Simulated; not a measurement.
# Nb5N: what a guessed cell relaxes into, part 3 of 4

Aim: relax a trial structure of Nb5N and see where it ends.

DFT PBE, scalar-relativistic, plane waves, PAW. Earlier steps stand in the parts before.

### Step 4. Relaxation on the finer mesh

The end of the coarse run is made exact in the group found at a tolerance of 0.06 Å and reduced to its primitive cell.

input.yaml

```yaml
crystal:
  lattice:
    - [5.0493419834, 0.0, 0.0]
    - [-2.5246709917, 4.3728584301, 0.0]
    - [0.0, 0.0, 5.1879392307]
  atoms:
    - { symbol: Nb, position: [0.3333333333, 0.6666666667, 0.0] }
    - { symbol: Nb, position: [0.6666666667, 0.3333333333, 0.0] }
    - { symbol: Nb, position: [0.5, 0.0, 0.5] }
    - { symbol: Nb, position: [0.5, 0.5, 0.5] }
    - { symbol: Nb, position: [0.0, 0.5, 0.5] }
    - { symbol: "N", position: [0.0, 0.0, 0.0] }
basis:
  ecutwfc: 420
kpoints:
  mp_grid: { grid: [12, 12, 8] }
hamiltonian:
  xc: pbe
scf:
  occupations: { method: gaussian, width: 0.1 }
output:
  forces: true
  stress: true
  eigenvalues: true
relax:
  adjacent_minimum: "off"
  f_tol: 0.01
  max_steps: 80
  cell: { stress_tol: 0.05 }
```

Run with:

```bash
$ dft run input.yaml --threads 1 --pin off --max-ram 2560MiB --backend cpu --events-out ev --progress --plain --runs-dir out
```

Output:

```text
Warning: RAYON_NUM_THREADS=1 ignored (pool sized by the plan → 1); use --threads N
Engine: dft, aarch64-unknown-linux-gnu
Pseudopotentials: kind: paw
Pseudopotential: Nb, paw, valence charge 13, recommended cutoff 420 eV (normal), Nb.paw
Pseudopotential: N, paw, valence charge 5, recommended cutoff 420 eV (normal), N.paw
Functional definition: PBE
  parameter kappa = 0.804
  parameter beta = 0.06672455060314922
  exchange = pbe_x(kappa = kappa, mu = beta*pi^2/3)
  correlation = pbe_c(beta = beta)
Crystal: 6 atoms, lattice volume = 114.550 Å³
Basis set: ecut = 420 eV, 2219 PW (Γ), exchange–correlation on 72×72×72 points (8 copies of the dense FFT grid, shifted against one another)
Bands: 42, of which v1, the nominal top of the filled ones, is band 35 counted from 1 (34 counted from 0)
Symmetry: 24 space group operations
Space group: P6/mmm (ITA 191), of the structure as read, at distance tolerance 4.9e-5 Å
k-points: 95 of 1152
Non-local potential: Nb, projectors of the file, l = 0: 3, l = 1: 2, l = 2: 2, l = 3: 1
Non-local potential: N, projectors of the file, l = 0: 2, l = 1: 2, l = 2: 1
PAW form: soft (Blöchl's): semilocal exchange-correlation on the pseudo side does not see the compensation charge
PAW one-centre angular grid: Nb, 590 points (default); XC on 64 Gauss nodes
PAW one-centre angular grid: N, 110 points (default); XC on 64 Gauss nodes
Initial density: superposition of atomic densities (neutral atoms: chi_scale 0, normalization atom), corrected by the library's trained network
Initial wavefunctions: pseudopotential atomic-orbital guess
Functional: x = pbe(κ = 0.804, μ = 0.2195149727645171), c = pbe(β = 0.06672455060314922)
SCF iter   1: F=—  HF=-23136.420366 eV  |F-HF|=—  |Δ(HF+E_count)|=         —  Δρ=2.15e-2  dr2=1.16e0  ethr=1.77e-3  ⟨swp⟩=5.4  Hψ=15562  notcnv=0
preconditioner: auto → Kerker (q_TF=auto, 2.513 Å⁻¹)  [metal: Δε(μ)=0.008 eV  Ē_g=3.777 eV  σ=0.100 eV  W_gap=0.04  n_scr=28 (ndim 8)  ℏωp=19.0 eV  f_vac=0.000  D(μ)=7.46/eV (n_scr^D=70)]
SCF iter   2: F=—  HF=-23136.342250 eV  |F-HF|=—  |Δ(HF+E_count)|=   7.81e-2  Δρ=9.20e-3  dr2=2.35e-1  ethr=1.66e-3  ⟨swp⟩=1.3  Hψ=4786  notcnv=0  defer=2
SCF iter   3: F=—  HF=-23136.323317 eV  |F-HF|=—  |Δ(HF+E_count)|=   1.89e-2  Δρ=1.78e-3  dr2=2.19e-3  ethr=3.36e-4  ⟨swp⟩=1.6  Hψ=4079  notcnv=0  defer=17
SCF iter   4: F=—  HF=-23136.322999 eV  |F-HF|=—  |Δ(HF+E_count)|=   3.17e-4  Δρ=4.76e-4  dr2=5.35e-4  ethr=3.13e-6  ⟨swp⟩=2.0  Hψ=5239  notcnv=0  defer=17
SCF iter   5: F=—  HF=-23136.322963 eV  |F-HF|=—  |Δ(HF+E_count)|=   3.64e-5  Δρ=1.34e-4  dr2=3.05e-5  ethr=7.65e-7  ⟨swp⟩=1.4  Hψ=3996  notcnv=0  defer=17
SCF iter   6: F=—  HF=-23136.322975 eV  |F-HF|=—  |Δ(HF+E_count)|=   1.16e-5  Δρ=5.75e-5  dr2=6.29e-6  ethr=4.35e-8  ⟨swp⟩=2.1  Hψ=4629  notcnv=0  defer=43
SCF iter   7: F=—  HF=-23136.322974 eV  |F-HF|=—  |Δ(HF+E_count)|=   5.31e-7  Δρ=1.52e-5  dr2=3.49e-7  ethr=8.99e-9  ⟨swp⟩=1.7  Hψ=4231  notcnv=0  defer=45
SCF iter   8: F=-23136.322974 eV  HF=-23136.322974 eV  |F-HF|=8.43e-9  |Δ(HF+E_count)|=   4.01e-8  Δρ=3.60e-6  dr2=2.16e-8  ethr=1.43e-10  ⟨swp⟩=9.1  Hψ=14133  notcnv=0
SCF 1 converged in 8 iterations: F = -23136.322974 eV  dr2 = 2.16e-8
relax step   1: F+E_penalty+E_count = -23136.32297417 eV  Δ(F+E_penalty+E_count) = +0.000e0 eV  max|allowed force component| = 4.549e-17 eV/Å  Δτ_max = 0.0000 Å  P = +0.296 GPa  Ω = 114.550 Å³  (8 SCF iters, dr2 threshold 1.00e-7 eV, accepted)
Crystal: 6 atoms, lattice volume = 115.466 Å³
Basis set: ecut = 420 eV, 2267 PW (Γ), exchange–correlation on 72×72×72 points (8 copies of the dense FFT grid, shifted against one another)
Initial density: handed on by an earlier stage of this run
Initial wavefunctions: those handed on with the density
iter 1 solved again at ethr=1.13e-5 eV; its pass at ethr=3.10e-3 eV (dr2=7.89e-3 eV) is discarded
SCF iter   1: F=—  HF=-23136.322458 eV  |F-HF|=—  |Δ(HF+E_count)|=         —  Δρ=1.73e-3  dr2=8.10e-3  ethr=1.13e-5  ⟨swp⟩=1.5  Hψ=18810  notcnv=0
preconditioner: auto → Kerker (q_TF=auto, 2.510 Å⁻¹)  [metal: Δε(μ)=0.006 eV  Ē_g=3.760 eV  σ=0.100 eV  W_gap=0.03  n_scr=28 (ndim 8)  ℏωp=18.9 eV  f_vac=0.000  D(μ)=7.32/eV (n_scr^D=70)]
SCF iter   2: F=—  HF=-23136.321855 eV  |F-HF|=—  |Δ(HF+E_count)|=   6.04e-4  Δρ=8.19e-4  dr2=2.01e-3  ethr=1.13e-5  ⟨swp⟩=1.0  Hψ=3990  notcnv=0
SCF iter   3: F=—  HF=-23136.321590 eV  |F-HF|=—  |Δ(HF+E_count)|=   2.64e-4  Δρ=1.40e-4  dr2=5.25e-5  ethr=2.88e-6  ⟨swp⟩=1.3  Hψ=4072  notcnv=0
SCF iter   4: F=—  HF=-23136.321591 eV  |F-HF|=—  |Δ(HF+E_count)|=   6.97e-7  Δρ=4.46e-5  dr2=3.64e-6  ethr=7.50e-8  ⟨swp⟩=2.1  Hψ=5021  notcnv=0
iter 5 did not close the SCF: its close was put off for the readings that it lacked (scf_convergence_deferred on its scf_iter line)
SCF iter   5: F=-23136.321590 eV  HF=-23136.321590 eV  |F-HF|=3.69e-8  |Δ(HF+E_count)|=   4.78e-7  Δρ=1.16e-5  dr2=2.56e-7  ethr=5.20e-9  ⟨swp⟩=2.0  Hψ=5349  notcnv=0
SCF iter   6: F=-23136.321590 eV  HF=-23136.321590 eV  |F-HF|=9.09e-11  |Δ(HF+E_count)|=   8.49e-9  Δρ=3.82e-6  dr2=2.38e-8  ethr=3.65e-10  ⟨swp⟩=2.7  Hψ=13286  notcnv=0
SCF 2 converged in 6 iterations: F = -23136.321590 eV  dr2 = 2.38e-8
relax step   2: F+E_penalty+E_count = -23136.32159050 eV  Δ(F+E_penalty+E_count) = +1.384e-3 eV  max|allowed force component| = 2.698e-17 eV/Å  Δτ_max = 0.0000 Å  P = -0.689 GPa  Ω = 115.466 Å³  energy of the carried Pulay correction = -5.664e-4 eV  (6 SCF iters, dr2 threshold 6.00e-7 eV, rejected (line search))
Crystal: 6 atoms, lattice volume = 114.885 Å³
iter 1 solved again at ethr=4.71e-6 eV; its pass at ethr=3.10e-3 eV (dr2=3.30e-3 eV) is discarded
SCF iter   1: F=—  HF=-23136.323696 eV  |F-HF|=—  |Δ(HF+E_count)|=         —  Δρ=1.07e-3  dr2=3.26e-3  ethr=4.71e-6  ⟨swp⟩=2.2  Hψ=18565  notcnv=0
preconditioner: auto → Kerker (q_TF=auto, 2.512 Å⁻¹)  [metal: Δε(μ)=0.009 eV  Ē_g=3.771 eV  σ=0.100 eV  W_gap=0.05  n_scr=28 (ndim 8)  ℏωp=19.0 eV  f_vac=0.000  D(μ)=7.43/eV (n_scr^D=70)]
SCF iter   2: F=—  HF=-23136.323463 eV  |F-HF|=—  |Δ(HF+E_count)|=   2.33e-4  Δρ=4.89e-4  dr2=7.61e-4  ethr=4.66e-6  ⟨swp⟩=1.0  Hψ=3990  notcnv=0
SCF iter   3: F=—  HF=-23136.323367 eV  |F-HF|=—  |Δ(HF+E_count)|=   9.55e-5  Δρ=9.01e-5  dr2=2.34e-5  ethr=1.09e-6  ⟨swp⟩=1.2  Hψ=4014  notcnv=0
SCF iter   4: F=—  HF=-23136.323373 eV  |F-HF|=—  |Δ(HF+E_count)|=   5.83e-6  Δρ=2.85e-5  dr2=1.60e-6  ethr=3.34e-8  ⟨swp⟩=2.0  Hψ=4438  notcnv=0
SCF iter   5: F=—  HF=-23136.323373 eV  |F-HF|=—  |Δ(HF+E_count)|=   4.62e-7  Δρ=1.01e-5  dr2=1.82e-7  ethr=2.28e-9  ⟨swp⟩=2.0  Hψ=5387  notcnv=0
SCF iter   6: F=—  HF=-23136.323373 eV  |F-HF|=—  |Δ(HF+E_count)|=   8.52e-9  Δρ=3.15e-6  dr2=1.39e-8  ethr=2.60e-10  ⟨swp⟩=2.0  Hψ=5361  notcnv=0
SCF iter   7: F=—  HF=-23136.323373 eV  |F-HF|=—  |Δ(HF+E_count)|=   1.44e-9  Δρ=8.83e-7  dr2=1.35e-9  ethr=1.98e-11  ⟨swp⟩=2.0  Hψ=5307  notcnv=0
SCF iter   8: F=-23136.323373 eV  HF=-23136.323373 eV  |F-HF|=3.64e-12  |Δ(HF+E_count)|=  1.86e-10  Δρ=1.88e-7  dr2=5.19e-11  ethr=1.00e-12  ⟨swp⟩=3.3  Hψ=15947  notcnv=0
SCF 3 converged in 8 iterations: F = -23136.323373 eV  dr2 = 5.19e-11
relax step   3: F+E_penalty+E_count = -23136.32337253 eV  Δ(F+E_penalty+E_count) = -3.984e-4 eV  max|allowed force component| = 1.850e-17 eV/Å  Δτ_max = 0.0000 Å  P = -0.072 GPa  Ω = 114.885 Å³  energy of the carried Pulay correction = -2.061e-4 eV  (8 SCF iters, accepted)
Crystal: 6 atoms, lattice volume = 114.845 Å³
iter 1 solved again at ethr=1.57e-7 eV; its pass at ethr=3.10e-3 eV (dr2=1.10e-4 eV) is discarded
SCF iter   1: F=—  HF=-23136.323453 eV  |F-HF|=—  |Δ(HF+E_count)|=         —  Δρ=1.74e-4  dr2=1.18e-4  ethr=1.57e-7  ⟨swp⟩=2.0  Hψ=18309  notcnv=0
preconditioner: auto → Kerker (q_TF=auto, 2.512 Å⁻¹)  [metal: Δε(μ)=0.013 eV  Ē_g=3.774 eV  σ=0.100 eV  W_gap=0.08  n_scr=28 (ndim 8)  ℏωp=19.0 eV  f_vac=0.000  D(μ)=7.39/eV (n_scr^D=70)]
SCF iter   2: F=—  HF=-23136.323447 eV  |F-HF|=—  |Δ(HF+E_count)|=   5.91e-6  Δρ=7.53e-5  dr2=2.02e-5  ethr=1.57e-7  ⟨swp⟩=1.0  Hψ=3990  notcnv=0
SCF iter   3: F=—  HF=-23136.323455 eV  |F-HF|=—  |Δ(HF+E_count)|=   7.68e-6  Δρ=1.71e-5  dr2=5.15e-7  ethr=2.88e-8  ⟨swp⟩=1.1  Hψ=4008  notcnv=0
iter 4 did not close the SCF: its close was put off for the readings that it lacked (scf_convergence_deferred on its scf_iter line)
SCF iter   4: F=-23136.323455 eV  HF=-23136.323455 eV  |F-HF|=8.68e-9  |Δ(HF+E_count)|=   1.06e-7  Δρ=3.41e-6  dr2=1.85e-8  ethr=7.36e-10  ⟨swp⟩=2.0  Hψ=5145  notcnv=0
iter 5 did not close the SCF: its close was put off for the readings that it lacked (scf_convergence_deferred on its scf_iter line)
SCF iter   5: F=-23136.323455 eV  HF=-23136.323455 eV  |F-HF|=1.38e-10  |Δ(HF+E_count)|=  9.17e-10  Δρ=1.01e-6  dr2=1.21e-9  ethr=2.64e-11  ⟨swp⟩=2.0  Hψ=5083  notcnv=0
SCF iter   6: F=-23136.323455 eV  HF=-23136.323455 eV  |F-HF|=0.00e0  |Δ(HF+E_count)|=  7.28e-11  Δρ=2.21e-7  dr2=7.35e-11  ethr=1.73e-12  ⟨swp⟩=2.0  Hψ=11203  notcnv=0
SCF 4 converged in 6 iterations: F = -23136.323455 eV  dr2 = 7.35e-11
relax step   4: F+E_penalty+E_count = -23136.32345466 eV  Δ(F+E_penalty+E_count) = -8.213e-5 eV  max|allowed force component| = 3.161e-17 eV/Å  Δτ_max = 0.0000 Å  P = -0.034 GPa  Ω = 114.845 Å³  energy of the carried Pulay correction = -1.782e-4 eV  (6 SCF iters, dr2 threshold 3.43e-8 eV, accepted)
Crystal: 6 atoms, lattice volume = 114.809 Å³
iter 1 solved again at ethr=1.21e-7 eV; its pass at ethr=3.10e-3 eV (dr2=8.44e-5 eV) is discarded
SCF iter   1: F=—  HF=-23136.323490 eV  |F-HF|=—  |Δ(HF+E_count)|=         —  Δρ=1.53e-4  dr2=9.09e-5  ethr=1.21e-7  ⟨swp⟩=2.0  Hψ=18312  notcnv=0
preconditioner: auto → Kerker (q_TF=auto, 2.512 Å⁻¹)  [metal: Δε(μ)=0.013 eV  Ē_g=3.776 eV  σ=0.100 eV  W_gap=0.07  n_scr=28 (ndim 8)  ℏωp=19.0 eV  f_vac=0.000  D(μ)=7.36/eV (n_scr^D=70)]
SCF iter   2: F=—  HF=-23136.323498 eV  |F-HF|=—  |Δ(HF+E_count)|=   8.22e-6  Δρ=6.55e-5  dr2=1.55e-5  ethr=1.21e-7  ⟨swp⟩=1.0  Hψ=3990  notcnv=0
SCF iter   3: F=—  HF=-23136.323495 eV  |F-HF|=—  |Δ(HF+E_count)|=   3.26e-6  Δρ=1.49e-5  dr2=4.04e-7  ethr=2.21e-8  ⟨swp⟩=1.1  Hψ=4007  notcnv=0
SCF iter   4: F=—  HF=-23136.323495 eV  |F-HF|=—  |Δ(HF+E_count)|=   4.55e-7  Δρ=2.94e-6  dr2=1.43e-8  ethr=5.77e-10  ⟨swp⟩=2.0  Hψ=5096  notcnv=0
iter 5 did not close the SCF: its close was put off for the readings that it lacked (scf_convergence_deferred on its scf_iter line)
SCF iter   5: F=-23136.323495 eV  HF=-23136.323495 eV  |F-HF|=9.09e-11  |Δ(HF+E_count)|=  7.93e-10  Δρ=8.67e-7  dr2=8.54e-10  ethr=2.04e-11  ⟨swp⟩=2.0  Hψ=5103  notcnv=0
SCF iter   6: F=-23136.323495 eV  HF=-23136.323495 eV  |F-HF|=1.09e-11  |Δ(HF+E_count)|=  3.64e-11  Δρ=1.91e-7  dr2=5.62e-11  ethr=1.22e-12  ⟨swp⟩=2.1  Hψ=12872  notcnv=0
SCF 5 converged in 6 iterations: F = -23136.323495 eV  dr2 = 5.62e-11
relax step   5: F+E_penalty+E_count = -23136.32349476 eV  Δ(F+E_penalty+E_count) = -4.010e-5 eV  max|allowed force component| = 2.698e-17 eV/Å  Δτ_max = 0.0000 Å  P = +0.000 GPa  Ω = 114.809 Å³  energy of the carried Pulay correction = -1.537e-4 eV  (6 SCF iters, dr2 threshold 7.64e-9 eV, accepted)
Initial wavefunctions: pseudopotential atomic-orbital guess (no wavefunctions were taken with the density)
iter 1 solved again at ethr=3.51e-7 eV; its pass at ethr=3.10e-3 eV (dr2=2.46e-4 eV) is discarded
SCF iter   1: F=—  HF=-23136.323626 eV  |F-HF|=—  |Δ(HF+E_count)|=         —  Δρ=1.24e-5  dr2=3.27e-8  ethr=3.51e-7  ⟨swp⟩=3.2  Hψ=24747  notcnv=0
eigensolver tolerance schedule: the retry pair's looser diagonalisation over-reported the residual by 7523.73 of it (diagonalisation noise at 5.76 of the residual, at the tolerance the schedule requests for it); recorded, not acted on — ethr = c·dr2/N_el stays at c = 1.0e-1
preconditioner: auto → Kerker (q_TF=auto, 2.512 Å⁻¹)  [metal: Δε(μ)=0.012 eV  Ē_g=3.776 eV  σ=0.100 eV  W_gap=0.07  n_scr=28 (ndim 8)  ℏωp=19.0 eV  f_vac=0.000  D(μ)=7.35/eV (n_scr^D=70)]
SCF iter   2: F=—  HF=-23136.323639 eV  |F-HF|=—  |Δ(HF+E_count)|=   1.32e-5  Δρ=6.09e-6  dr2=5.00e-9  ethr=4.67e-11  ⟨swp⟩=3.2  Hψ=8844  notcnv=0
SCF iter   3: F=—  HF=-23136.323639 eV  |F-HF|=—  |Δ(HF+E_count)|=   8.79e-8  Δρ=1.31e-6  dr2=1.74e-10  ethr=7.14e-12  ⟨swp⟩=2.0  Hψ=5340  notcnv=0
iter 4 did not close the SCF: its close was put off for the readings that it lacked (scf_convergence_deferred on its scf_iter line)
SCF iter   4: F=-23136.323639 eV  HF=-23136.323639 eV  |F-HF|=2.91e-11  |Δ(HF+E_count)|=   3.70e-9  Δρ=1.96e-7  dr2=1.32e-11  ethr=1.00e-12  ⟨swp⟩=2.0  Hψ=5153  notcnv=0
iter 5 did not close the SCF: its close was put off for the readings that it lacked (scf_convergence_deferred on its scf_iter line)
SCF iter   5: F=-23136.323639 eV  HF=-23136.323639 eV  |F-HF|=0.00e0  |Δ(HF+E_count)|=  2.91e-11  Δρ=2.42e-8  dr2=1.08e-12  ethr=1.00e-12  ⟨swp⟩=1.0  Hψ=3990  notcnv=0
iter 6 did not close the SCF: its close was put off for the readings that it lacked (scf_convergence_deferred on its scf_iter line)
SCF iter   6: F=-23136.323639 eV  HF=-23136.323639 eV  |F-HF|=7.28e-12  |Δ(HF+E_count)|=  7.28e-12  Δρ=1.02e-8  dr2=1.82e-13  ethr=1.00e-12  ⟨swp⟩=1.0  Hψ=3990  notcnv=0
iter 7 did not close the SCF: its close was put off for the readings that it lacked (scf_convergence_deferred on its scf_iter line)
SCF iter   7: F=-23136.323639 eV  HF=-23136.323639 eV  |F-HF|=0.00e0  |Δ(HF+E_count)|=    0.00e0  Δρ=3.52e-9  dr2=1.85e-14  ethr=1.00e-12  ⟨swp⟩=1.0  Hψ=3990  notcnv=0
SCF iter   8: F=-23136.323639 eV  HF=-23136.323639 eV  |F-HF|=0.00e0  |Δ(HF+E_count)|=    0.00e0  Δρ=7.17e-10  dr2=8.49e-16  ethr=1.00e-12  ⟨swp⟩=1.7  Hψ=8619  notcnv=0
SCF 6 converged in 8 iterations: F = -23136.323639 eV  dr2 = 8.49e-16
relax step   6: F+E_penalty+E_count = -23136.32363925 eV  Δ(F+E_penalty+E_count) = -1.445e-4 eV  max|allowed force component| = 1.850e-17 eV/Å  Δτ_max = 0.0000 Å  P = +0.002 GPa  Ω = 114.809 Å³  stress off target by 5.61e-3 GPa  SCF on the basis re-selected at this cell (its energy is not comparable with the rows above)  (8 SCF iters)
basis re-selected at this cell: Δ(F+E_penalty+E_count) = -1.445e-4 eV, ΔP = +0.002 GPa vs the last step (what re-selecting the basis moved, of the pressure what is left beyond the Pulay correction that the steps carried, after the strain that the cell walked since its last selection, with what the two solves' SCF thresholds leave and, on support functions, any second-order correction that the steps lacked; it is no measure of the basis error at this ecutwfc). This SCF's stress stands 5.61e-3 GPa from its target on what of the cell is left free (relax.cell.stress_tol is 5.00e-2 GPa) and its largest allowed force component is 1.85e-17 eV/Å (relax.f_tol is 1.00e-2 eV/Å): within both
SCF converged after 8 iterations
Free energy (F): -23136.323639 eV
Harris-Foulkes:  -23136.323639 eV  (|F-HF|=0.00e0)
Internal energy: -23136.286892 eV  (E = F + TS)
E sigma→0 (E₀):  -23136.305266 eV
Entropy (-TS):   -0.036747 eV (-6.125 meV/atom)
Fermi energy:    13.901983 eV
--- Per-component energies (eV) ---
  E_band       = -563.414956
  E_kinetic    = 2097.140546
  E_local      = -4818.502845  (includes V_loc(G=0)·N_el)
  E_nonlocal   = 655.421261
  E_hartree    = 1597.531590
  E_xc         = -932.185270
  E_vxc        = -1133.697562  (∫ρ·V_xc dr)
  E_paw        = -15495.263442  (= ΣΔE_a)
  E_vpaw       = -558.839652  (= ΣTr[D̂ρ^β])
  E_aug_tail   = 0.000115  (compensation charges beyond the density's cutoff)
  E_ewald      = -6240.428848
  E_smearing   = -0.036747  (= −TS)
  E_closure    = 0.000000  (closes the sum)
  Σ components = -23136.323639   (vs F -23136.323639, Δ=0.00e0)
--- Forces (eV/Å), atoms counted from 1 ---
  atom   1  Nb    -0.00000000     0.00000000     0.00000000
  atom   2  Nb    -0.00000000    -0.00000000    -0.00000000
  atom   3  Nb     0.00000000     0.00000000     0.00000000
  atom   4  Nb     0.00000000     0.00000000     0.00000000
  atom   5  Nb     0.00000000     0.00000000     0.00000000
  atom   6  N      0.00000000     0.00000000     0.00000000
  max |Σ_I F_I| component: 6.94e-18 eV/Å
--- Stress (GPa, compression-positive) ---
       -0.000106      -0.000000      -0.000000
       -0.000000      -0.000106      -0.000000
       -0.000000      -0.000000       0.005610
  P = ⅓ Tr σ = 0.0018 GPa (0.018 kbar)
--- Band table (eV; the first three rows and the last of 95) ---
  k-point 0: bands = ["-40.8147", "-40.6468", "-40.6252", "-40.0654", "-40.0654", "-18.5315", "-17.3500", "-17.3229", "-17.3229", "-17.0116", "-17.0116", "-16.7761", "-16.4951", "-16.4951", "-16.1874", "-16.1516", "-16.1516", "-15.6309", "-15.2015", "-15.2015", "1.2381", "8.7282", "10.3473", "10.6708", "11.1759", "11.1759", "11.4752", "11.4752", "11.6396", "12.2080", "12.2080", "12.2493", "13.2953", "13.2953", "13.4853", "13.4853", "13.7901", "14.3018", "16.8837", "16.8837", "16.9040", "16.9040"]
  k-point 1: bands = ["-40.8098", "-40.6468", "-40.6303", "-40.0654", "-40.0654", "-18.5404", "-17.3217", "-17.3217", "-17.3102", "-17.0220", "-17.0220", "-16.7643", "-16.4964", "-16.4964", "-16.2327", "-16.1397", "-16.1397", "-15.6309", "-15.2019", "-15.2019", "1.2429", "8.8073", "10.3388", "10.4093", "11.0784", "11.0784", "11.4537", "11.4537", "11.5474", "12.4130", "12.4130", "12.4574", "12.8943", "12.8943", "13.7454", "13.8450", "13.8450", "14.7877", "16.5250", "16.6275", "16.6275", "17.1015"]
  k-point 2: bands = ["-40.7966", "-40.6467", "-40.6439", "-40.0653", "-40.0653", "-18.5615", "-17.3185", "-17.3185", "-17.1972", "-17.0461", "-17.0461", "-16.7361", "-16.4994", "-16.4994", "-16.3591", "-16.1120", "-16.1120", "-15.6309", "-15.2028", "-15.2028", "1.2547", "8.9992", "9.9240", "10.2903", "10.9134", "10.9134", "11.3821", "11.3821", "11.5819", "12.5336", "12.5336", "12.7663", "12.8910", "12.8910", "13.6503", "14.1076", "14.1076", "15.6279", "15.9279", "16.1794", "16.1794", "17.1531"]
  k-point 94: bands = ["-40.7099", "-40.7099", "-40.3762", "-40.3762", "-40.0672", "-17.4224", "-17.4224", "-17.1374", "-16.9399", "-16.8361", "-16.8361", "-16.7534", "-16.7534", "-16.4383", "-16.3351", "-16.3351", "-16.1257", "-16.1257", "-16.0803", "-15.6651", "1.3463", "10.7748", "10.8091", "10.8091", "11.4668", "11.4668", "12.0252", "12.0252", "12.4687", "12.6297", "12.9029", "12.9029", "13.0314", "13.4519", "13.4519", "13.7705", "13.7909", "13.7909", "15.4866", "15.4866", "15.5218", "16.5219"]
--- Relaxed structure (5 steps of the walk, 4 accepted, 1 SCFs on fresh bases) ---
  F+E_penalty+E_count = -23136.32363925 eV   max|allowed force component| = 1.850e-17 eV/Å   (the final SCF, on the basis selected at the relaxed cell)
  cell:  # Å, volume = 114.8093 Å³
    - [5.045491716613024, 0.0, 0.0]
    - [-2.522745858306512, 4.369524001170835, 0.0]
    - [0.0, 0.0, 5.207623723250555]
  atoms:
    - { symbol: Nb, position: [0.3333333333333332, 0.6666666666666665, 0.0] }
    - { symbol: Nb, position: [0.6666666666666667, 0.3333333333333332, 0.0] }
    - { symbol: Nb, position: [0.5, -2.2938966096095545e-36, 0.5] }
    - { symbol: Nb, position: [0.5, 0.49999999999999994, 0.5] }
    - { symbol: Nb, position: [-2.7755575615628914e-17, 0.49999999999999994, 0.5] }
    - { symbol: N, position: [-3.5231920977402954e-37, -2.2938966096095545e-36, 0.0] }
```

Run time: 2.5 min. Hardware: 1 thread of Arm Neoverse V1, shared host; peak memory 0.58 GiB.

Relaxation path:

| step | energy from step 1 (eV/cell) | largest force component (eV/Å) | pressure (GPa) | volume (Å³) |
| --- | --- | --- | --- | --- |
| 1 | 0.0000 | 0.0000 | 0.30 | 114.55 |
| 2 | 0.0014 | 0.0000 | -0.69 | 115.47 |
| 3 | -0.0004 | 0.0000 | -0.07 | 114.89 |
| 4 | -0.0005 | 0.0000 | -0.03 | 114.84 |
| 5 | -0.0005 | 0.0000 | 0.00 | 114.81 |
| 6 | -0.0007 | 0.0000 | 0.00 | 114.81 |

Step 1 is the start. Step 6 repeats the geometry before it on a plane-wave basis chosen anew for that cell, so its energy need not be comparable with the rows above. Step 2 was tried and not accepted.

|  | before | after | change |
| --- | --- | --- | --- |
| a (Å) | 5.049 | 5.045 | -0.1 % |
| b (Å) | 5.049 | 5.045 | -0.1 % |
| c (Å) | 5.188 | 5.208 | +0.4 % |
| volume (Å³/atom) | 19.09 | 19.13 | +0.2 % |
| shortest distance (Å) | 2.525 | 2.523 | -0.1 % |
| space group (0.01 Å) | P6/mmm | P6/mmm | same |

Forces and stress were held to the start's 24 operations: a distortion of lower symmetry was not tested.

(Part 3 of 4 ends here.)
